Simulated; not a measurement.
# YbTl: a line through a two-coordinate scan, part 2 of 2

One line of a two-coordinate grid on YbTl (Pm-3m, No. 221; 2 atoms in the cell): amplitude of mode 6 (86 cm⁻¹) is varied, at amplitude of mode 4 (86 cm⁻¹) = −0.210 Å.

DFT PBEsol, scalar-relativistic, plane waves, PAW. The steps go on from the part before.

### 7 The run at (−0.210 Å, −0.053 Å)

input.yaml

```yaml
crystal:
  lattice:
    - [3.7616302949, 0.0, 0.0]
    - [0.0, 3.7616302949, 0.0]
    - [0.0, 0.0, 3.7616302949]
  atoms:
    - { symbol: Yb, position: [-0.0559331948, 0.0, -0.0139832987] }
    - { symbol: Tl, position: [0.5473588971, 0.5, 0.5118397243] }
basis:
  ecutwfc: 420
kpoints:
  mp_grid: { grid: [12, 12, 12] }
hamiltonian:
  xc: pbesol
scf:
  occupations: { method: gaussian, width: 0.15 }
output:
  forces: true
  stress: true
  eigenvalues: true
```

The run is started by

```
dft run input.yaml --threads 2 --pin off --max-ram 5120MiB --backend cpu --events-out ev --progress --plain --runs-dir out
```

Output, shortened:

```text
Warning: RAYON_NUM_THREADS=2 ignored (pool sized by the plan → 2); use --threads N
[...]
Pseudopotentials: kind: paw
Pseudopotential: Yb, paw, valence charge 24, recommended cutoff 420 eV (normal), Yb.paw
Pseudopotential: Tl, paw, valence charge 13, recommended cutoff 420 eV (normal), Tl.paw
Functional definition: PBEsol
[...]
Crystal: 2 atoms, lattice volume = 53.227 Å³
Basis set: ecut = 420 eV, 1021 PW (Γ), exchange–correlation on 54×54×54 points (8 copies of the dense FFT grid, shifted against one another)
Bands: 23, of which v1, the nominal top of the filled ones, is band 19 counted from 1 (18 counted from 0)
Symmetry: 2 space group operations
Space group: Pm (ITA 6), of the structure as read, at distance tolerance 3.8e-5 Å
k-points: 518 of 1728 (time reversal used)
[...]
SCF iter   1: F=—  HF=-24972.945134 eV  |F-HF|=—  |Δ(HF+E_count)|=         —  Δρ=1.46e-2  dr2=1.00e-1  ethr=1.77e-3  ⟨swp⟩=5.8  Hψ=55036  notcnv=0
[...]
SCF iter   8: F=-24972.931938 eV  HF=-24972.931938 eV  |F-HF|=2.86e-8  |Δ(HF+E_count)|=   4.30e-7  Δρ=1.12e-5  dr2=4.90e-8  ethr=2.70e-10  ⟨swp⟩=6.4  Hψ=71839  notcnv=0
[...]
SCF converged after 8 iterations
Free energy (F): -24972.931938 eV
[...]
E sigma→0 (E₀):  -24972.921996 eV
Entropy (-TS):   -0.019884 eV (-9.942 meV/atom)
Fermi energy:    13.045394 eV
[...]
--- Forces (eV/Å), atoms counted from 1 ---
  atom   1  Yb     1.01764935     0.00000000     0.34650187
  atom   2  Tl    -1.01768805     0.00000000    -0.34651014
[...]
--- Stress (GPa, compression-positive) ---
        0.724049       0.000000       1.118728
        0.000000       2.764479       0.000000
        1.118727       0.000000       2.586776
  P = ⅓ Tr σ = 2.0251 GPa (20.251 kbar)
--- Band table (eV; the first three rows and the last of 518) ---
  k-point 0: bands = ["-38.4854", "-10.8176", "-10.8137", "-10.7890", "1.3137", "1.3558", "1.5384", "1.6009", "1.6027", "3.9980", "12.6131", "12.6144", "12.6220", "12.6414", "12.6423", "12.6450", "12.6599", "13.5505", "14.0168", "16.3789", "16.4412", "17.3648", "18.0419"]
[...]
```

It took 14 s on 2 threads of AMD EPYC 9R45 (Zen 5), shared host; peak memory 0.88 GiB.

On the map this point reads 0.209 eV.

### 8 The run at (−0.210 Å, 0.000 Å)

Changes to input.yaml since step 7:

```diff
@@ -6,4 +6,4 @@
   atoms:
-    - { symbol: Yb, position: [-0.0559331948, 0.0, -0.0139832987] }
-    - { symbol: Tl, position: [0.5473588971, 0.5, 0.5118397243] }
+    - { symbol: Yb, position: [-0.0559331948, 0.0, 0.0] }
+    - { symbol: Tl, position: [0.5473588971, 0.5, 0.5] }
 basis:
```

The run is started by

```
dft run input.yaml --threads 2 --pin off --max-ram 5120MiB --backend cpu --events-out ev --progress --plain --runs-dir out
```

Output, shortened:

```text
Warning: RAYON_NUM_THREADS=2 ignored (pool sized by the plan → 2); use --threads N
[...]
Pseudopotentials: kind: paw
Pseudopotential: Yb, paw, valence charge 24, recommended cutoff 420 eV (normal), Yb.paw
Pseudopotential: Tl, paw, valence charge 13, recommended cutoff 420 eV (normal), Tl.paw
Functional definition: PBEsol
[...]
Crystal: 2 atoms, lattice volume = 53.227 Å³
Basis set: ecut = 420 eV, 1021 PW (Γ), exchange–correlation on 54×54×54 points (8 copies of the dense FFT grid, shifted against one another)
Bands: 23, of which v1, the nominal top of the filled ones, is band 19 counted from 1 (18 counted from 0)
Symmetry: 8 space group operations
Space group: P4mm (ITA 99), of the structure as read, at distance tolerance 3.8e-5 Å
k-points: 196 of 1728 (time reversal used)
[...]
SCF iter   1: F=—  HF=-24972.962454 eV  |F-HF|=—  |Δ(HF+E_count)|=         —  Δρ=1.49e-2  dr2=1.04e-1  ethr=1.77e-3  ⟨swp⟩=5.8  Hψ=20637  notcnv=0
[...]
SCF iter   8: F=-24972.948767 eV  HF=-24972.948767 eV  |F-HF|=1.40e-8  |Δ(HF+E_count)|=   2.89e-7  Δρ=7.74e-6  dr2=2.55e-8  ethr=2.70e-10  ⟨swp⟩=8.7  Hψ=27979  notcnv=0
[...]
SCF converged after 8 iterations
Free energy (F): -24972.948767 eV
[...]
E sigma→0 (E₀):  -24972.938819 eV
Entropy (-TS):   -0.019897 eV (-9.948 meV/atom)
Fermi energy:    13.047422 eV
[...]
--- Forces (eV/Å), atoms counted from 1 ---
  atom   1  Yb     0.99285756    -0.00000000     0.00000000
  atom   2  Tl    -0.99288306    -0.00000000     0.00000000
[...]
--- Stress (GPa, compression-positive) ---
        0.563748       0.000000       0.000000
        0.000000       2.537883       0.000000
        0.000000       0.000000       2.537883
  P = ⅓ Tr σ = 1.8798 GPa (18.798 kbar)
--- Band table (eV; the first three rows and the last of 196) ---
  k-point 0: bands = ["-38.4841", "-10.8105", "-10.8105", "-10.7923", "1.3204", "1.3631", "1.5497", "1.6061", "1.6061", "3.9991", "12.6172", "12.6172", "12.6250", "12.6445", "12.6445", "12.6455", "12.6610", "13.5584", "14.0524", "16.3865", "16.3865", "17.3593", "18.0462"]
[...]
```

Wall time 5.7 s (2 threads of AMD EPYC 9R45 (Zen 5), shared host); peak memory 0.55 GiB.

That is 0.192 eV from the zero.

### 9 A further run, with the input changed

Changes to input.yaml since step 8:

```diff
@@ -15,6 +15,7 @@
 scf:
-  occupations: { method: gaussian, width: 0.15 }
+  occupations: { method: fermi_dirac, width: 5.0 }
+  max_iter: 100
 output:
   forces: true
+  eigenvalues: true
   stress: true
-  eigenvalues: true
```

The run is started by

```
dft run input.yaml --threads 2 --pin off --max-ram 5120MiB --backend cpu --events-out ev --progress --plain --runs-dir out
```

Output, shortened:

```text
Warning: RAYON_NUM_THREADS=2 ignored (pool sized by the plan → 2); use --threads N
band count auto-derived: 127 (N_el = 37.0; filled up to band 19; 23 by the electrons, moments and atoms)
[...]
Pseudopotentials: kind: paw
Pseudopotential: Yb, paw, valence charge 24, recommended cutoff 420 eV (normal), Yb.paw
Pseudopotential: Tl, paw, valence charge 13, recommended cutoff 420 eV (normal), Tl.paw
Functional definition: PBEsol
[...]
Crystal: 2 atoms, lattice volume = 53.227 Å³
Basis set: ecut = 420 eV, 1021 PW (Γ), exchange–correlation on 54×54×54 points (8 copies of the dense FFT grid, shifted against one another)
Bands: 127, of which v1, the nominal top of the filled ones, is band 19 counted from 1 (18 counted from 0)
Symmetry: 8 space group operations
Space group: P4mm (ITA 99), of the structure as read, at distance tolerance 3.8e-5 Å
k-points: 196 of 1728 (time reversal used)
[...]
SCF iter   1: F=—  HF=-25063.388707 eV  |F-HF|=—  |Δ(HF+E_count)|=         —  Δρ=6.42e-1  dr2=1.67e2  ethr=1.77e-3  ⟨swp⟩=6.3  Hψ=121346  notcnv=0
[...]
SCF iter  10: F=-25041.539258 eV  HF=-25041.539258 eV  |F-HF|=9.54e-9  |Δ(HF+E_count)|=   8.97e-8  Δρ=5.91e-6  dr2=1.70e-8  ethr=2.70e-10  ⟨swp⟩=8.2  Hψ=93902  notcnv=0
[...]
SCF converged after 10 iterations
Free energy (F): -25041.539258 eV
[...]
E sigma→0 (E₀):  -24980.002791 eV
Entropy (-TS):   -123.072934 eV (-61536.467 meV/atom)
Fermi energy:    11.314909 eV
[...]
--- Forces (eV/Å), atoms counted from 1 ---
  atom   1  Yb     1.82862058    -0.00000000     0.00000000
  atom   2  Tl    -1.82859081     0.00000000     0.00000000
[...]
--- Stress (GPa, compression-positive) ---
       60.065159       0.000000       0.000000
        0.000000      65.464442       0.000000
        0.000000       0.000000      65.464442
  P = ⅓ Tr σ = 63.6647 GPa (636.647 kbar)
--- Band table (eV; the first three rows and the last of 196) ---
[...]
```

Run time: 31 s. Hardware: 2 threads of AMD EPYC 9R45 (Zen 5), shared host; peak memory 1.5 GiB.

### 10 Can this result be trusted?

This run ends as converged. It gives a pressure of 64 GPa, far from the sound run.

The suspect setting: scf.occupations.method is fermi_dirac; scf.occupations.width is 5.0. The width is far wider than usual, so occupations near the Fermi level are blurred and the entropy term grows. A Fermi-Dirac width of 5 eV is an electron temperature of 58000 K.

The way back: set scf.occupations.method to gaussian and scf.occupations.width to 0.15.

| run | ending | energy change | pressure (GPa) | gap (eV) | force (eV/Å) | cycles | time |
| --- | --- | --- | --- | --- | --- | --- | --- |
| step 8 | converged | 0 | 1.9 | 0.00 | 0.99 | 8 | 5.7 s |
| altered | converged | -3.53 eV/atom (σ→0) | 63.7 | 0.00 | 1.83 | 10 | 31 s |

Changing the smearing moves the energy by -3.53 eV/atom (σ→0 values), and the pressure goes from 1.9 to 63.7 GPa and the largest force goes from 0.99 to 1.83 eV/Å. Cost: 10 SCF cycles against 8, 31 s against 5.7 s.

### 11 The line in numbers

This closing draws on all 2 parts.

| amplitude of mode 6 (86 cm⁻¹), largest displacement (Å) | step | energy (eV) | slope (eV per Å) | pressure (GPa) | largest force on an atom (eV/Å) |
| --- | --- | --- | --- | --- | --- |
| −0.263 | – | 0.614 | −3.2 | 5.44 | 2.37 |
| −0.210 | 3 | 0.462 | −2.6 | 4.17 | 1.97 |
| −0.158 | 4 | 0.344 | −1.9 | 3.18 | 1.60 |
| −0.105 | 5 | 0.260 | −1.3 | 2.46 | 1.29 |
| −0.053 | 7 | 0.209 | −0.6 | 2.02 | 1.07 |
| 0.000 | 8 | 0.192 | 0.0 | 1.88 | 0.99 |
| 0.053 | – | 0.209 | 0.6 | 2.02 | 1.07 |
| 0.105 | – | 0.260 | 1.3 | 2.46 | 1.29 |
| 0.158 | – | 0.344 | 1.9 | 3.18 | 1.60 |
| 0.210 | – | 0.462 | 2.6 | 4.17 | 1.97 |
| 0.263 | – | 0.614 | 3.2 | 5.44 | 2.37 |

Energies count from the relaxed high-symmetry cell. Rows without a step come from runs not printed here or follow by symmetry. Slopes come from the forces (and the stress, where the cell changes), not from differences of energies.

| run | outcome |
| --- | --- |
| step 6, run with chi_scale 0.3 (against step 5) | 0.0 meV/atom |
| step 9, run with occupations.method fermi_dirac, occupations.width 5.0 (against step 8) | converged, 10 SCF cycles; not a sound result |

The lowest point of the line is at 0.000 Å, 0.192 eV from the zero. Energies and slopes round the minimum, fitted together, put the minimum at 0.0000 Å, with a curvature of about 12 eV per Å². The highest point computed, at −0.263 Å, lies 0.422 eV above the lowest. This is one cut through a surface in two coordinates; the map's lowest point lies off it. With the other coordinates free, the energies away from the reference would be the same or lower. Spin-orbit coupling is left out for Tl, Yb.
